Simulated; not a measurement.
# K2CaB2O6: a short molecular-dynamics run

Aim: set K2CaB2O6 (an element-swapped structure, 11 atoms, not relaxed) in motion for 40 steps of 1 fs at constant energy, with velocities drawn for 900 K, and see how temperature, energy and positions respond.

Program: an electronic-structure code. Level of theory: DFT PBE, plane waves, PAW, scalar-relativistic, no spin polarisation. These are calculated values, not measurements.

**1. Starting point**

The cell holds 11 atoms (B2CaK2O6): a = 5.380 Å, b = 5.478 Å, c = 6.514 Å, α = 114.19°, β = 65.61°, γ = 119.41°.

Coordinates:

```xyz
11
Lattice="0.0000 5.3805 0.0000 4.7723 -2.6902 0.0000 -1.5481 2.6902 -5.7268" Properties=species:S:1:pos:R:3 pbc="T T T"
O     0.5314    2.6902   -4.7074
O     2.6928    2.6902   -1.0194
K     3.0371    0.0000   -1.8145
K     0.1871    5.3805   -3.9123
O     2.5117    1.5012   -4.1560
O     0.7126    1.5012   -1.5709
O     0.7126    3.8793   -1.5709
O     2.5117    3.8793   -4.1560
B     1.8233    2.6902   -4.3066
B     1.4009    2.6902   -1.4203
Ca    0.0000    0.0000    0.0000
```

**2. Molecular dynamics**

input.yaml

```yaml
crystal:
  lattice:
    - [-2.8e-07, 5.380495, -1.6e-07]
    - [4.77231614, -2.69024725, 8.0e-08]
    - [-1.54805114, 2.69024725, -5.72681908]
  atoms:
    - { symbol: O, position: [0.278, 0.378, 0.822] }
    - { symbol: O, position: [0.722, 0.622, 0.178] }
    - { symbol: K, position: [0.21117, 0.73919, 0.31685] }
    - { symbol: K, position: [0.78883, 0.26081, 0.68315] }
    - { symbol: O, position: [0.297, 0.7617, 0.7257] }
    - { symbol: O, position: [0.261, 0.2383, 0.2743] }
    - { symbol: O, position: [0.703, 0.2383, 0.2743] }
    - { symbol: O, position: [0.739, 0.7617, 0.7257] }
    - { symbol: B, position: [0.437, 0.626, 0.752] }
    - { symbol: B, position: [0.563, 0.374, 0.248] }
    - { symbol: Ca, position: [0.0, 0.0, 0.0] }
kpoints:
  mp_grid: { grid: [3, 3, 3] }
magnetization:
  spin_polarized: false
scf:
  occupations: { method: gaussian, width: 0.1 }
hamiltonian:
  pseudopotentials: { kind: paw }
  xc: pbe
basis:
  ecutwfc: 420
md:
  timestep: 1.0
  n_steps: 40
  ensemble: nve
  temperature: 900.0
  initial_velocities: maxwell_boltzmann
  seed: 639246
```

Started as:

```sh
$ dft run input.yaml --threads 2 --pin off --max-ram 2560MiB --backend cpu --events-out ev --progress --plain --runs-dir out
```

Output (excerpt; [...] marks lines left out):

```text
Warning: md: disabling space-group detection — thermal motion breaks the input geometry's symmetry, so no spatial operation reduces the k-mesh or symmetrises the density; time reversal is kept, so that k and −k are solved as one point where they differ and the mesh holds both, and exact [...]
Warning: RAYON_NUM_THREADS=2 ignored (pool sized by the plan → 2); use --threads N
[...]
Pseudopotentials: kind: paw
Pseudopotential: O, paw, valence charge 6, recommended cutoff 420 eV (normal), O.paw
Pseudopotential: K, paw, valence charge 9, recommended cutoff 420 eV (normal), K.paw
Pseudopotential: B, paw, valence charge 3, recommended cutoff 420 eV (normal), B.paw
Pseudopotential: Ca, paw, valence charge 10, recommended cutoff 420 eV (normal), Ca.paw
Functional definition: PBE
[...]
Crystal: 11 atoms, lattice volume = 147.050 Å³
Basis set: ecut = 420 eV, 2841 PW (Γ), exchange–correlation on 72×80×90 points (8 copies of the dense FFT grid, shifted against one another)
Bands: 46, of which v1, the nominal top of the filled ones, is band 35 counted from 1 (34 counted from 0)
Symmetry: 1 space group operations
k-points: 14 of 27 (time reversal used)
[...]
SCF iter   1: F=—  HF=-8616.896811 eV  |F-HF|=—  |Δ(HF+E_count)|=         —  Δρ=5.90e-3  dr2=4.71e-2  ethr=1.77e-3  ⟨swp⟩=8.1  Hψ=2987  notcnv=0  defer=53
[...]
md step     0: t =     0.00 fs  T =   900.0 K  F+E_penalty+E_count = -8616.89493712 eV  E_kin = 1.163340 eV  conserved = -8615.73159713 eV  (10 SCF iters)
[...]
md step     1: t =     1.00 fs  T =   880.5 K  F+E_penalty+E_count = -8616.86937909 eV  E_kin = 1.138164 eV  conserved = -8615.73121496 eV  (11 SCF iters)
[...]
SCF iter   1: F=—  HF=-8616.829234 eV  |F-HF|=—  |Δ(HF+E_count)|=         —  Δρ=7.90e-3  dr2=9.99e-2  ethr=1.20e-4  ⟨swp⟩=2.6  Hψ=2498  notcnv=0  defer=2
[...]
```

**3. More of the same log**

The log, continued (excerpt; [...] marks lines left out):

```text
SCF iter   2: F=—  HF=-8616.819315 eV  |F-HF|=—  |Δ(HF+E_count)|=   9.92e-3  Δρ=3.41e-3  dr2=1.33e-2  ethr=1.15e-4  ⟨swp⟩=1.3  Hψ=650  notcnv=0
[...]
md step     2: t =     2.00 fs  T =   844.0 K  F+E_penalty+E_count = -8616.82154491 eV  E_kin = 1.090895 eV  conserved = -8615.73064986 eV  (11 SCF iters)
[...]
md step    11: t =    11.00 fs  T =   655.8 K  F+E_penalty+E_count = -8616.57745903 eV  E_kin = 0.847642 eV  conserved = -8615.72981744 eV  (5 SCF iters)
[...]
md step    20: t =    20.00 fs  T =   433.6 K  F+E_penalty+E_count = -8616.28947500 eV  E_kin = 0.560488 eV  conserved = -8615.72898680 eV  (12 SCF iters)
[...]
md step    29: t =    29.00 fs  T =   383.5 K  F+E_penalty+E_count = -8616.22668449 eV  E_kin = 0.495730 eV  conserved = -8615.73095411 eV  (5 SCF iters)
[...]
md step    40: t =    40.00 fs  T =   336.4 K  F+E_penalty+E_count = -8616.16537203 eV  E_kin = 0.434819 eV  conserved = -8615.73055304 eV  (14 SCF iters)
SCF converged after 14 iterations
Free energy (F): -8616.165372 eV
[...]
E sigma→0 (E₀):  -8616.131232 eV
Entropy (-TS):   -0.068280 eV (-6.207 meV/atom)
Fermi energy:    3.884961 eV
[...]
--- Forces (eV/Å), atoms counted from 1 ---
  atom   1  O      0.78108258     0.13375683     0.17858143
  atom   2  O     -1.25311920     0.64312042    -0.53989432
  atom   3  K     -0.58090910     1.07359339    -0.46249114
  atom   4  K      0.32930576     0.13825538     0.50383515
  atom   5  O     -0.53615655    -0.19255137    -0.07898716
  atom   6  O      0.45953236    -0.34216427    -0.32190435
  atom   7  O      0.12830513    -1.38213235     0.19787353
  atom   8  O     -0.44766143    -0.87869054     0.32247838
[...]
--- MD trajectory: 40 steps, t = 0.0 → 40.0 fs ---
  final state: T = 336.4 K   F+E_penalty+E_count = -8616.16537203 eV   E_kin = 0.434819 eV
  conserved energy: peak-to-peak 3.835e-3 eV (3.486e-4 eV/atom) over 40.0 fs
```

Run time: 2.5 min. Hardware: 2 threads of Arm Neoverse V1, shared host; peak memory 0.45 GiB.

**4. Frames and traces**

The trajectory, every 3 steps (energies from step 0); msd is the mean square displacement from the start, the centre of mass held:

```csv
time (fs),T (K),potential energy change (meV/atom),total energy change (meV/atom),msd O (Å²),msd B (Å²),msd K (Å²),msd Ca (Å²)
0.0,900,0.0,0.00,0.000,0.000,0.000,0.000
3.0,797,12.3,0.14,0.001,0.001,0.000,0.000
6.0,665,27.9,0.27,0.004,0.004,0.002,0.002
9.0,634,31.5,0.22,0.009,0.006,0.004,0.004
12.0,668,27.4,0.13,0.014,0.008,0.007,0.007
15.0,661,28.2,0.07,0.021,0.010,0.010,0.010
18.0,545,41.8,0.10,0.028,0.015,0.014,0.013
21.0,391,60.1,0.30,0.036,0.020,0.017,0.017
24.0,388,60.4,0.20,0.044,0.023,0.021,0.020
27.0,439,54.1,-0.03,0.052,0.026,0.025,0.024
30.0,334,66.6,0.16,0.059,0.030,0.029,0.026
33.0,235,78.4,0.30,0.066,0.035,0.033,0.029
36.0,285,72.4,0.14,0.072,0.037,0.036,0.030
39.0,337,66.2,0.09,0.077,0.038,0.039,0.031
40.0,336,66.3,0.09,0.078,0.039,0.040,0.032
```

time (fs), T (K) and a bar:
```
      0.0        900 ##############################
      2.0        844 ###########################
      3.0        797 #########################
      5.0        701 #####################
      7.0        642 ##################
      9.0        634 ##################
     10.0        643 ##################
     12.0        668 ####################
     14.0        673 ####################
     16.0        635 ##################
     17.0        596 ################
     19.0        488 ###########
     21.0        391 #######
     23.0        369 ######
     24.0        388 #######
     26.0        435 #########
     28.0        422 ########
     30.0        334 ####
     31.0        286 ##
     33.0        235 
     35.0        259 #
     37.0        310 ###
     38.0        328 ####
     40.0        336 #####
```

**5. Snapshots as a file**

Extended XYZ, with forces in eV/Å:

```xyz
11
Lattice="0.000 5.380 0.000 4.772 -2.690 0.000 -1.548 2.690 -5.727" Properties=species:S:1:pos:R:3:forces:R:3 pbc="T T T" time_fs=5.0 T=701 dE=0.2601
O     0.530    2.667   -4.700    1.360    0.206    0.350
O     2.675    2.667   -1.011    1.420    0.034    0.385
K     3.050   -0.040   -1.819   -0.121    0.166   -0.353
K     0.184    5.370   -3.935    0.168    0.064    0.413
O     2.548    1.531   -4.128   -0.488    0.440   -0.094
O     0.649    1.530   -1.517    0.663    0.900   -0.159
O     0.716    3.945   -1.574    1.106   -2.319    0.163
O     2.546    3.879   -4.168    0.073    0.565    0.087
B     1.880    2.729   -4.296   -1.377   -1.323   -0.598
B     1.423    2.669   -1.388   -2.898    1.324   -0.495
Ca   -0.027    0.014   -0.018    0.094   -0.058    0.302
11
Lattice="0.000 5.380 0.000 4.772 -2.690 0.000 -1.548 2.690 -5.727" Properties=species:S:1:pos:R:3:forces:R:3 pbc="T T T" time_fs=10.0 T=643 dE=0.3343
O     0.547    2.647   -4.687    1.518    0.380    0.307
O     2.676    2.645   -0.998    0.090    0.068    0.012
K     3.063   -0.079   -1.825   -0.279    0.356   -0.375
K     0.181    5.359   -3.955    0.292    0.089    0.454
O     2.577    1.567   -4.102   -0.338   -0.238   -0.113
O     0.594    1.571   -1.466    0.674    0.548   -0.294
O     0.734    3.977   -1.575    1.049   -2.450    0.214
O     2.580    3.886   -4.178   -0.043    0.755    0.053
B     1.910    2.742   -4.299   -1.822   -1.127   -0.514
B     1.388    2.676   -1.366   -1.405    1.767   -0.274
Ca   -0.053    0.027   -0.035    0.264   -0.150    0.531
11
Lattice="0.000 5.380 0.000 4.772 -2.690 0.000 -1.548 2.690 -5.727" Properties=species:S:1:pos:R:3:forces:R:3 pbc="T T T" time_fs=15.0 T=661 dE=0.3100
O     0.585    2.632   -4.671    0.276    0.415   -0.120
O     2.677    2.624   -0.984   -1.541    0.201   -0.372
K     3.073   -0.116   -1.833   -0.480    0.565   -0.423
K     0.181    5.350   -3.973    0.376    0.088    0.477
O     2.601    1.599   -4.077   -0.062   -0.859   -0.091
O     0.550    1.621   -1.419    0.517   -0.104   -0.300
O     0.768    3.974   -1.572    0.312   -1.044    0.122
O     2.613    3.903   -4.188   -0.771   -0.301   -0.096
B     1.902    2.732   -4.311   -0.324    0.386    0.026
B     1.323    2.720   -1.349    1.202    0.893    0.169
Ca   -0.078    0.039   -0.048    0.495   -0.240    0.610
11
Lattice="0.000 5.380 0.000 4.772 -2.690 0.000 -1.548 2.690 -5.727" Properties=species:S:1:pos:R:3:forces:R:3 pbc="T T T" time_fs=20.0 T=434 dE=0.6055
O     0.626    2.623   -4.657   -1.841    0.303   -0.750
O     2.658    2.606   -0.975   -1.595    0.291   -0.294
K     3.081   -0.149   -1.844   -0.646    0.757   -0.483
K     0.182    5.340   -3.987    0.427    0.094    0.492
O     2.624    1.620   -4.053   -0.050   -0.920   -0.135
O     0.514    1.669   -1.377    0.585   -0.404   -0.198
O     0.806    3.958   -1.568   -1.135    2.324   -0.378
O     2.635    3.916   -4.200   -1.111   -0.830   -0.173
B     1.888    2.728   -4.323    1.988    0.953    0.746
B     1.283    2.779   -1.328    2.755   -2.278    0.577
Ca   -0.099    0.050   -0.058    0.624   -0.290    0.596
11
Lattice="0.000 5.380 0.000 4.772 -2.690 0.000 -1.548 2.690 -5.727" Properties=species:S:1:pos:R:3:forces:R:3 pbc="T T T" time_fs=25.0 T=414 dE=0.6287
O     0.643    2.620   -4.652   -1.500    0.278   -0.682
O     2.616    2.592   -0.971    0.020    0.176    0.159
K     3.084   -0.178   -1.858   -0.724    0.893   -0.530
K     0.187    5.332   -3.999    0.465    0.115    0.518
O     2.646    1.626   -4.032   -0.275   -0.789   -0.205
O     0.486    1.711   -1.337    0.547   -0.569   -0.134
O     0.828    3.973   -1.570   -1.249    2.421   -0.378
O     2.641    3.917   -4.214   -0.807   -0.351   -0.129
B     1.914    2.744   -4.320    1.486    0.272    0.679
B     1.299    2.793   -1.296    1.428   -2.107    0.112
Ca   -0.117    0.060   -0.064    0.608   -0.341    0.589
11
Lattice="0.000 5.380 0.000 4.772 -2.690 0.000 -1.548 2.690 -5.727" Properties=species:S:1:pos:R:3:forces:R:3 pbc="T T T" time_fs=30.0 T=334 dE=0.7329
O     0.640    2.620   -4.658    0.492    0.356   -0.122
O     2.577    2.580   -0.964    3.308   -0.195    0.912
K     3.084   -0.201   -1.876   -0.725    0.969   -0.540
K     0.194    5.324   -4.007    0.482    0.140    0.546
O     2.664    1.621   -4.014   -0.503   -0.656   -0.215
O     0.466    1.745   -1.300    0.304   -0.685   -0.164
O     0.832    4.021   -1.576   -0.256   -0.379    0.216
O     2.635    3.915   -4.229   -0.003    0.886    0.018
B     1.969    2.764   -4.303   -1.125   -1.240    0.003
B     1.342    2.767   -1.263   -2.541    1.191   -1.264
Ca   -0.132    0.067   -0.067    0.568   -0.388    0.611
11
Lattice="0.000 5.380 0.000 4.772 -2.690 0.000 -1.548 2.690 -5.727" Properties=species:S:1:pos:R:3:forces:R:3 pbc="T T T" time_fs=35.0 T=259 dE=0.8307
O     0.641    2.626   -4.666    1.272    0.302    0.192
O     2.582    2.566   -0.944    2.369    0.018    0.555
K     3.078   -0.218   -1.896   -0.682    1.021   -0.516
K     0.204    5.317   -4.012    0.444    0.149    0.539
O     2.675    1.606   -3.999   -0.574   -0.451   -0.158
O     0.451    1.769   -1.265    0.108   -0.761   -0.238
O     0.832    4.065   -1.580    0.172   -1.564    0.382
O     2.629    3.924   -4.245    0.179    0.847    0.165
B     2.002    2.759   -4.285   -2.010   -1.430   -0.405
B     1.337    2.763   -1.256   -1.912    2.249   -1.149
Ca   -0.143    0.072   -0.066    0.634   -0.381    0.632
11
Lattice="0.000 5.380 0.000 4.772 -2.690 0.000 -1.548 2.690 -5.727" Properties=species:S:1:pos:R:3:forces:R:3 pbc="T T T" time_fs=40.0 T=336 dE=0.7296
O     0.661    2.636   -4.671    0.781    0.134    0.179
O     2.619    2.553   -0.917   -1.253    0.643   -0.540
K     3.069   -0.229   -1.920   -0.581    1.074   -0.462
K     0.217    5.311   -4.013    0.329    0.138    0.504
O     2.676    1.584   -3.986   -0.536   -0.193   -0.079
O     0.439    1.782   -1.234    0.460   -0.342   -0.322
O     0.835    4.087   -1.578    0.128   -1.382    0.198
O     2.624    3.944   -4.258   -0.448   -0.879    0.322
B     1.994    2.725   -4.275   -0.858    0.100   -0.456
B     1.294    2.805   -1.272    1.147    1.031    0.030
Ca   -0.150    0.074   -0.061    0.831   -0.323    0.627
```

**6. Results**

| quantity | value |
| --- | --- |
| length | 40 steps of 1 fs |
| temperature, first and last step | 900 and 336 K |
| temperature, second half | mean 345 K, from 235 to 439 K |
| potential energy, second half | +65 meV/atom from the start |
| largest change of the total energy | 0.32 meV/atom |
| mean square displacement, second half | O 0.058, B 0.030, K 0.029, Ca 0.025 Å² |

The temperature starts at 900 K and averages 345 K in the second half, where it ranges from 235 to 439 K. The total energy strays from its start by at most 0.32 meV/atom, 0.5 % of the mean kinetic energy, which is good for a step of 1 fs. The farthest move is 0.52 Å against a typical spacing of 1.4 Å: a large displacement, and the run is too short to tell whether atoms leave their places. Averages from a run of 40 fs with 11 atoms are rough. The k-mesh is coarse.
